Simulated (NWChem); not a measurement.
|  | SMILES | formula | geometry optimised at |
|---|---|---|---|
| A | O=C1CCC1 | C4H6O | B3LYP/6-31G* (spherical d) |
| B | FC(F)(C)[SiH3] | C2H6F2Si | PBE0/def2-SVP |
| C | F[Si](C)(F)C | C2H6F2Si | PBE0/def2-SVP |
| D | C[SiH2]C(F)F | C2H6F2Si | PBE0/def2-SVP |

**Question.** Rank by dipole moment, lowest first, as NWChem gives it at TPSSh/def2-SVP. Flexible species stand in one conformer each, which need not be the lowest.

**Answer.** D (1.43 D), B (1.86 D), C (2.38 D), A (2.69 D)
